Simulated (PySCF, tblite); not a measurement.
**C₆H₁₂BO₃−: geometry, infrared bands and NMR shifts**

Wanted: the infrared bands and NMR shifts of C₆H₁₂BO₃− (`C/C=C\CO[BH-]1OCCO1`), by calculation.

Computed with tblite 0.8.0 and PySCF 2.14.0, with density-fitted response routines of our own, on a single molecule in the gas phase. Atoms are numbered from 0 throughout.

## (1) Starting geometry

22 atoms, charge -1, multiplicity 1; geometry from: force field or distance geometry start.

Bonds of the start (Å): C0–C1 1.49, C1–C2 1.33, C2–C3 1.46, C3–O4 1.40, O4–B5 1.44, B5–O6 1.47, O6–C7 1.41, C7–C8 1.49, C8–O9 1.40, O9–B5 1.47, C0–H10 1.13, C0–H11 1.10, C0–H12 1.10, C1–H13 1.07, C2–H14 1.10, C3–H15 1.13, C3–H16 1.10, B5–H17 1.18, C7–H18 1.12, C7–H19 1.09, C8–H20 1.11, C8–H21 1.10.

## (2) Optimising the geometry with GFN2-xTB

What the job is given:

```
{"job": {"kind": "relax", "xc": "GFN2-xTB", "basis": "xTB"}, "charge": -1, "multiplicity": 1}
C     -2.966400    -0.999700    -0.207300
C     -3.095800     0.484400    -0.119400
C     -2.068200     1.290800     0.130800
C     -0.678800     0.871100     0.323300
O      0.183400     1.424500    -0.625800
B      1.522300     0.953500    -0.363200
O      1.876900    -0.013200    -1.416500
C      2.715200    -0.954200    -0.790200
C      2.629500    -0.769200     0.682700
O      1.658000     0.215200     0.904400
H     -3.954800    -1.414700     0.146900
H     -2.188800    -1.359500     0.481800
H     -2.817700    -1.289900    -1.253900
H     -4.064100     0.909900    -0.244800
H     -2.294000     2.366500     0.177000
H     -0.376900     1.274800     1.330500
H     -0.505300    -0.216100     0.245800
H      2.255000     1.884200    -0.358600
H      3.752000    -0.646500    -1.090100
H      2.517000    -1.988200    -1.082700
H      3.581000    -0.353600     1.065400
H      2.310300    -1.650600     1.261600
```

On the command line:

```bash
> OMP_NUM_THREADS=1 python probes_run.py task.json out
```

One launch serves the whole session: the jobs run in the order shown.

The program printed:

```text
step      E/eV     max force
  0    -888.16358    2.176
  1    -888.38974    1.115
  2    -888.47324    1.051
  3    -888.54681    0.638
  4    -888.59477    0.483
  5    -888.61503    0.464
  6    -888.63647    0.334
  7    -888.65075    0.284
  8    -888.66449    0.321
  9    -888.67794    0.318
 10    -888.69190    0.278
 11    -888.70250    0.273
 12    -888.71037    0.245
 13    -888.71770    0.270
 14    -888.72565    0.217
 15    -888.73359    0.235
 16    -888.74038    0.199
 17    -888.74634    0.226
 18    -888.75291    0.223
 19    -888.76055    0.206
 20    -888.76850    0.225
 21    -888.77675    0.266
 22    -888.78579    0.324
 23    -888.79548    0.279
 24    -888.80567    0.243
 25    -888.81521    0.201
 26    -888.82329    0.216
 27    -888.83038    0.217
 28    -888.83691    0.213
 29    -888.84323    0.231
 30    -888.84708    0.222
 31    -888.85296    0.305
 32    -888.85894    0.202
 33    -888.86786    0.118
 34    -888.87158    0.135
 35    -888.87547    0.158
 36    -888.87854    0.144
 37    -888.88127    0.101
 38    -888.88289    0.081
 39    -888.88392    0.083
 40    -888.88477    0.079
 41    -888.88569    0.057
 42    -888.88648    0.052
 43    -888.88701    0.044
 44    -888.88742    0.054
 45    -888.88797    0.057
 46    -888.88877    0.059
 47    -888.88974    0.068
 48    -888.89069    0.068
 49    -888.89158    0.071
 50    -888.89255    0.078
 51    -888.89368    0.077
 52    -888.89483    0.065
 53    -888.89579    0.059
 54    -888.89656    0.051
 55    -888.89727    0.052
 56    -888.89793    0.066
 57    -888.89856    0.060
 58    -888.89917    0.054
 59    -888.90002    0.058
 60    -888.90085    0.079
 61    -888.90240    0.094
 62    -888.90434    0.118
 63    -888.90696    0.140
 64    -888.90993    0.153
 65    -888.91313    0.156
 66    -888.91659    0.149
 67    -888.92035    0.138
 68    -888.91578    0.453
 69    -888.92536    0.172
 70    -888.92687    0.184
 71    -888.92974    0.080
 72    -888.93238    0.183
 73    -888.93465    0.131
 74    -888.93712    0.130
 75    -888.93834    0.092
 76    -888.94031    0.117
 77    -888.94199    0.138
 78    -888.94376    0.162
 79    -888.94671    0.123
 80    -888.94900    0.108
 81    -888.95078    0.103
 82    -888.95171    0.098
 83    -888.95237    0.194
 84    -888.95342    0.055
 85    -888.95386    0.035
 86    -888.95429    0.039
 87    -888.95453    0.028
 88    -888.95476    0.029
 89    -888.95492    0.023
 90    -888.95505    0.021
 91    -888.95514    0.019
 92    -888.95522    0.025
 93    -888.95530    0.030
 94    -888.95539    0.026
 95    -888.95548    0.017
 96    -888.95557    0.020
 97    -888.95566    0.020
 98    -888.95575    0.025
 99    -888.95585    0.025
100    -888.95596    0.021
101    -888.95605    0.024
102    -888.95612    0.019
103    -888.95617    0.016
104    -888.95620    0.014
105    -888.95622    0.014
106    -888.95625    0.012
107    -888.95627    0.011
108    -888.95629    0.010
109    -888.95632    0.017
110    -888.95636    0.014
111    -888.95643    0.024
112    -888.95651    0.019
113    -888.95660    0.025
114    -888.95674    0.028
115    -888.95702    0.040
116    -888.95751    0.053
117    -888.95814    0.057
118    -888.95869    0.042
119    -888.95900    0.027
120    -888.95918    0.032
121    -888.95936    0.028
122    -888.95949    0.030
123    -888.95956    0.025
124    -888.95961    0.017
125    -888.95966    0.011
126    -888.95971    0.010
127    -888.95975    0.011
128    -888.95978    0.012
129    -888.95981    0.011
130    -888.95984    0.011
131    -888.95987    0.008
```

Relaxation path: (not every step is listed)

| step | energy from step 0 (eV) | largest force (eV/Å) |
| --- | --- | --- |
| 0 | 0.0000 | 2.1760 |
| 1 | -0.2262 | 1.1147 |
| 2 | -0.3097 | 1.0510 |
| 3 | -0.3832 | 0.6381 |
| 4 | -0.4312 | 0.4830 |
| 5 | -0.4515 | 0.4643 |
| 6 | -0.4729 | 0.3344 |
| 7 | -0.4872 | 0.2838 |
| 8 | -0.5009 | 0.3213 |
| 19 | -0.5970 | 0.2064 |
| 30 | -0.6835 | 0.2221 |
| 41 | -0.7221 | 0.0574 |
| 52 | -0.7312 | 0.0652 |
| 63 | -0.7434 | 0.1398 |
| 74 | -0.7735 | 0.1304 |
| 85 | -0.7903 | 0.0353 |
| 96 | -0.7920 | 0.0200 |
| 107 | -0.7927 | 0.0114 |
| 118 | -0.7951 | 0.0424 |
| 126 | -0.7961 | 0.0105 |
| 127 | -0.7962 | 0.0112 |
| 128 | -0.7962 | 0.0120 |
| 129 | -0.7962 | 0.0112 |
| 130 | -0.7963 | 0.0110 |
| 131 | -0.7963 | 0.0084 |

Distances of close pairs at the start and the end, largest changes first:

| bond | before (Å) | after (Å) | change (Å) |
| --- | --- | --- | --- |
| C7–C8 | 1.487 | 1.550 | +0.063 |
| B5–O6 | 1.473 | 1.514 | +0.041 |
| O4–B5 | 1.443 | 1.484 | +0.041 |
| B5–O9 | 1.473 | 1.512 | +0.038 |
| C0–H10 | 1.129 | 1.092 | -0.037 |
| C2–C3 | 1.464 | 1.500 | +0.036 |
| O6–C7 | 1.407 | 1.377 | -0.030 |
| C8–O9 | 1.401 | 1.377 | -0.024 |

The next job starts from the end point, and lists it.

## (3) Harmonic vibrations with GFN2-xTB

What the job is given:

```
{"job": {"kind": "ir", "xc": "GFN2-xTB", "basis": "xTB"}, "charge": -1, "multiplicity": 1}
C     -3.035486    -1.101466     0.034884
C     -3.013844     0.387317    -0.135158
C     -1.924636     1.141774    -0.158145
C     -0.506151     0.673772    -0.015617
O      0.374671     1.736465    -0.138974
B      1.818565     1.395461    -0.177833
O      2.129444     0.402336    -1.277162
C      2.483699    -0.811519    -0.731283
C      2.467069    -0.649200     0.809611
O      2.285005     0.689406     1.074676
H     -3.735698    -1.386447     0.822266
H     -2.048089    -1.473398     0.289643
H     -3.361786    -1.585692    -0.888167
H     -3.991441     0.843926    -0.253550
H     -2.010705     2.211343    -0.292565
H     -0.388586     0.177714     0.970258
H     -0.299134    -0.093594    -0.785209
H      2.395471     2.438351    -0.329990
H      3.494729    -1.104448    -1.079154
H      1.784245    -1.612283    -1.047511
H      3.418006    -0.995329     1.256254
H      1.654241    -1.265103     1.250307
```

The program printed:

```text
mode    cm-1     km/mol
  1     -32.3      0.58
  2      14.4      2.11
  3      44.1      0.02
  4      62.5      1.15
  5      73.5      1.82
  6     101.1      4.73
  7     118.4      8.34
  8     231.8      3.13
  9     292.8      2.61
 10     347.2      1.47
 11     377.4      1.57
 12     525.1      3.50
 13     578.4     18.92
 14     649.5     64.87
 15     654.1     70.19
 16     684.6     10.42
 17     727.9     51.54
 18     779.3    196.51
 19     793.5     97.00
 20     864.1     10.57
 21     918.7      0.35
 22     948.6     19.09
 23     971.8      4.81
 24     984.2    184.50
 25     992.6      4.43
 26     997.6    139.76
 27    1051.5      8.99
 28    1060.3    277.20
 29    1096.5      6.28
 30    1112.1     32.92
 31    1119.6     77.56
 32    1131.1     57.99
 33    1137.2    169.18
 34    1206.4      0.13
 35    1213.8      4.80
 36    1215.8      0.50
 37    1232.1      9.96
 38    1308.6     44.90
 39    1313.8      9.19
 40    1318.2     15.08
 41    1358.0      2.53
 42    1399.0      1.46
 43    1463.2      1.62
 44    1493.5      1.44
 45    1495.2      0.14
 46    1501.4      9.64
 47    1521.4     28.61
 48    1722.4     12.52
 49    2334.7    486.68
 50    2672.4      6.84
 51    2699.3    358.31
 52    2705.7    148.26
 53    2761.5    105.50
 54    2776.2     59.85
 55    2783.8    266.85
 56    2963.0     59.00
 57    2983.5     60.23
 58    3002.9    105.40
 59    3063.5     18.97
 60    3071.0     64.01
```

Which atoms move in the most intense modes:

| cm⁻¹ | km/mol | atoms |
| --- | --- | --- |
| 779 | 196.5 | B5 44 %, O4 36 % |
| 984 | 184.5 | H17 58 %, B5 14 % |
| 1060 | 277.2 | H17 36 %, C3 22 % |
| 1137 | 169.2 | C3 27 %, O4 22 %, H17 18 % |
| 2335 | 486.7 | H17 93 % |
| 2699 | 358.3 | H19 30 %, H21 26 %, H18 23 % |
| 2706 | 148.3 | H15 68 %, H16 16 % |
| 2784 | 266.9 | H20 68 %, H21 14 % |

## (4) NMR shieldings: PBE0/pcSseg-1

The job, as its differences from that of step 3:

```diff
@@ -1,2 +1,2 @@
-{"job": {"kind": "ir", "xc": "GFN2-xTB", "basis": "xTB"}, "charge": -1, "multiplicity": 1}
+{"job": {"kind": "nmr", "xc": "PBE0", "basis": "pcSseg-1"}, "charge": -1, "multiplicity": 1}
 C     -3.035486    -1.101466     0.034884
```

Level: GIAO PBE0/pcSseg-1 NMR shielding, non-relativistic, gas phase.

The program printed:

```text
coarse grid: 18304 points
cycle   1  E = -485.5347525097  dE =  1.346e+00  |g| = 1.092e+00  |ddm| = 4.095e+00
cycle   2  E = -485.1957735563  dE =  3.390e-01  |g| = 1.735e+00  |ddm| = 3.860e+00
cycle   3  E = -485.7777160349  dE = -5.819e-01  |g| = 1.327e-01  |ddm| = 2.744e+00
cycle   4  E = -485.7806446847  dE = -2.929e-03  |g| = 6.796e-02  |ddm| = 1.632e-01
cycle   5  E = -485.7817496304  dE = -1.105e-03  |g| = 1.429e-02  |ddm| = 6.831e-02
cycle   6  E = -485.7817810388  dE = -3.141e-05  |g| = 7.157e-03  |ddm| = 1.751e-02
cycle   7  E = -485.7817919204  dE = -1.088e-05  |g| = 7.055e-04  |ddm| = 6.612e-03
cycle   8  E = -485.7817919967  dE = -7.626e-08  |g| = 5.017e-04  |ddm| = 1.091e-03
final grid: 176544 points
cycle   9  E = -485.8709812522  dE = -7.442e-05  |g| = 1.384e-02  |ddm| = 4.751e-02
cycle  10  E = -485.8709522748  dE =  2.898e-05  |g| = 1.883e-02  |ddm| = 2.162e-02
cycle  11  E = -485.8710181550  dE = -6.588e-05  |g| = 1.605e-03  |ddm| = 1.394e-02
cycle  12  E = -485.8710187378  dE = -5.828e-07  |g| = 2.476e-04  |ddm| = 2.334e-03
cycle  13  E = -485.8710187501  dE = -1.228e-08  |g| = 9.342e-05  |ddm| = 3.247e-04
cycle  14  E = -485.8710187518  dE = -1.680e-09  |g| = 4.246e-05  |ddm| = 1.135e-04
cycle  15  E = -485.8710187522  dE = -4.355e-10  |g| = 1.021e-05  |ddm| = 4.217e-05
converged SCF energy = -485.8710187522

GIAO shielding tensors (ppm)
atom      isotropic    diamagn.    paramagn.     s11        s22        s33       span
  0 C      170.065     248.457     -78.392    155.739    171.225    183.230     27.491
  1 C       69.448     255.330    -185.882    -37.065     88.323    157.088    194.153
  2 C       29.378     251.370    -221.992    -80.873     41.901    127.107    207.980
  3 C      124.569     247.348    -122.779    108.154    112.071    153.482     45.327
  4 O      263.146     396.636    -133.490    228.650    241.067    319.721     91.071
  5 B       94.776     186.395     -91.619     83.121     99.994    101.214     18.093
  6 O      286.370     398.341    -111.971    223.481    263.229    372.401    148.921
  7 C      114.242     243.503    -129.261     83.647    100.000    159.080     75.434
  8 C      114.487     244.892    -130.405     84.634     99.555    159.272     74.637
  9 O      280.571     397.865    -117.294    222.642    256.887    362.184    139.542
 10 H       30.486      28.622       1.863     26.791     28.116     36.551      9.760
 11 H       29.760      32.814      -3.054     24.701     30.520     34.060      9.360
 12 H       30.306      29.342       0.964     26.870     27.774     36.275      9.404
 13 H       26.749      29.640      -2.891     23.876     27.062     29.310      5.434
 14 H       25.368      31.502      -6.134     22.796     24.228     29.080      6.284
 15 H       27.121      33.132      -6.011     21.616     27.721     32.027     10.410
 16 H       27.124      33.715      -6.591     21.552     27.397     32.422     10.870
 17 H       28.521      30.244      -1.723     25.653     27.122     32.790      7.137
 18 H       27.517      28.230      -0.712     22.814     25.306     34.432     11.619
 19 H       27.541      31.364      -3.824     24.616     25.720     32.287      7.671
 20 H       27.589      28.682      -1.093     23.620     25.334     33.813     10.192
 21 H       27.503      32.042      -4.539     24.472     25.504     32.534      8.062
```

Wall time 50 s (1 thread of Arm Neoverse V1, shared host); peak memory 1.1 GiB.

The references, computed at this level on geometries of the same kind, shield at (ppm): 1H TMS 31.72, 13C TMS 186.9, 17O H2O 336.1, 11B BF3·OEt2 100.1. Their shielding less the atom's gives the shift. The references are single molecules in the gas phase, so shifts against H2O, NH3 or PH3 are not on the usual liquid scales. Atoms listed in one row are averaged.

| atoms | environment | σ (ppm) | δ (ppm) |
| --- | --- | --- | --- |
| C2 | alkene CH | 29.4 | 157.5 |
| C1 | alkene CH | 69.4 | 117.5 |
| C7, C8 | sp3 CH2 bonded to O | 114.4 | 72.6 |
| C3 | allylic sp3 CH2 bonded to O | 124.6 | 62.4 |
| C0 | allylic methyl carbon | 170.1 | 16.9 |
| H14 | hydrogen on an alkene CH | 25.37 | 6.35 |
| H13 | hydrogen on an alkene CH | 26.75 | 4.97 |
| H15, H16 | hydrogen on an allylic sp3 CH2 bonded to O | 27.12 | 4.59 |
| H19, H21 | hydrogen on an sp3 CH2 bonded to O | 27.52 | 4.20 |
| H18, H20 | hydrogen on an sp3 CH2 bonded to O | 27.55 | 4.16 |
| H17 | hydrogen on a boron bonded to 3 O, in a 5-membered ring | 28.52 | 3.20 |
| H10, H11, H12 | hydrogen on an allylic methyl carbon | 30.18 | 1.53 |
| O4 | oxygen bonded to C, B | 263.1 | 72.9 |
| O6, O9 | oxygen bonded to C, B, in a 5-membered ring | 283.5 | 52.6 |
| B5 | boron bonded to 3 O, H, in a 5-membered ring | 94.8 | 5.3 |

Charges from the same density, by scheme (e):

| atoms | Mulliken | IAO | Hirshfeld | ESP fit |
| --- | --- | --- | --- | --- |
| C0 | -0.22 | -0.42 | -0.13 | -0.33 |
| C1 | -0.26 | -0.19 | -0.08 | 0.03 |
| C2 | -0.16 | -0.13 | -0.05 | -0.68 |
| C3 | 0.12 | -0.04 | -0.02 | 0.81 |
| O4 | -0.60 | -0.50 | -0.25 | -0.74 |
| B5 | 0.64 | 0.30 | 0.08 | 0.66 |
| O6, O9 | -0.61 | -0.52 | -0.26 | -0.59 |
| C7, C8 | 0.04 | -0.05 | -0.03 | 0.17 |

Mayer bond orders: C0–C1 1.05, C1–C2 1.91, C2–C3 1.03, C3–O4 0.97, O4–B5 0.88, B5–O6 0.82, O6–C7 1.02, C7–C8 1.01, C8–O9 1.03, O9–B5 0.83.

Ring of atoms B5, O6, C7, C8, O9: NICS(0) -7.9, NICS(1) -2.7, NICS(1)zz -8.6 ppm.

## (5) Results

```
                                   quantity                                         value
  strongest single infrared mode (GFN2-xTB)                         2335 cm⁻¹, 487 km/mol
               zero-point energy (GFN2-xTB)                                108.7 kcal/mol
     13C shifts against TMS (PBE0/pcSseg-1)            157.5, 117.5, 72.6, 62.4, 16.9 ppm
      1H shifts against TMS (PBE0/pcSseg-1)  6.35, 4.97, 4.59, 4.20, 4.16, 3.20, 1.53 ppm
     17O shifts against H2O (PBE0/pcSseg-1)                                72.9, 52.6 ppm
11B shifts against BF3·OEt2 (PBE0/pcSseg-1)                                       5.3 ppm
```

Relaxing lowered the energy by 0.796 eV in 131 steps; the bonded pair that moved most is C7–C8, from 1.487 to 1.550 Å. The lowest mode is imaginary (32i cm⁻¹), so the xTB geometry is not a minimum. The strongest single mode, at 2335 cm⁻¹, moves mainly H17. GFN2-xTB is a fitted tight-binding method: band positions and strengths are rough. Its intensities can rank the bands wrongly. At PBE0/pcSseg-1: Shielding is most anisotropic at C2 (span 208 ppm, paramagnetic term -222 ppm).
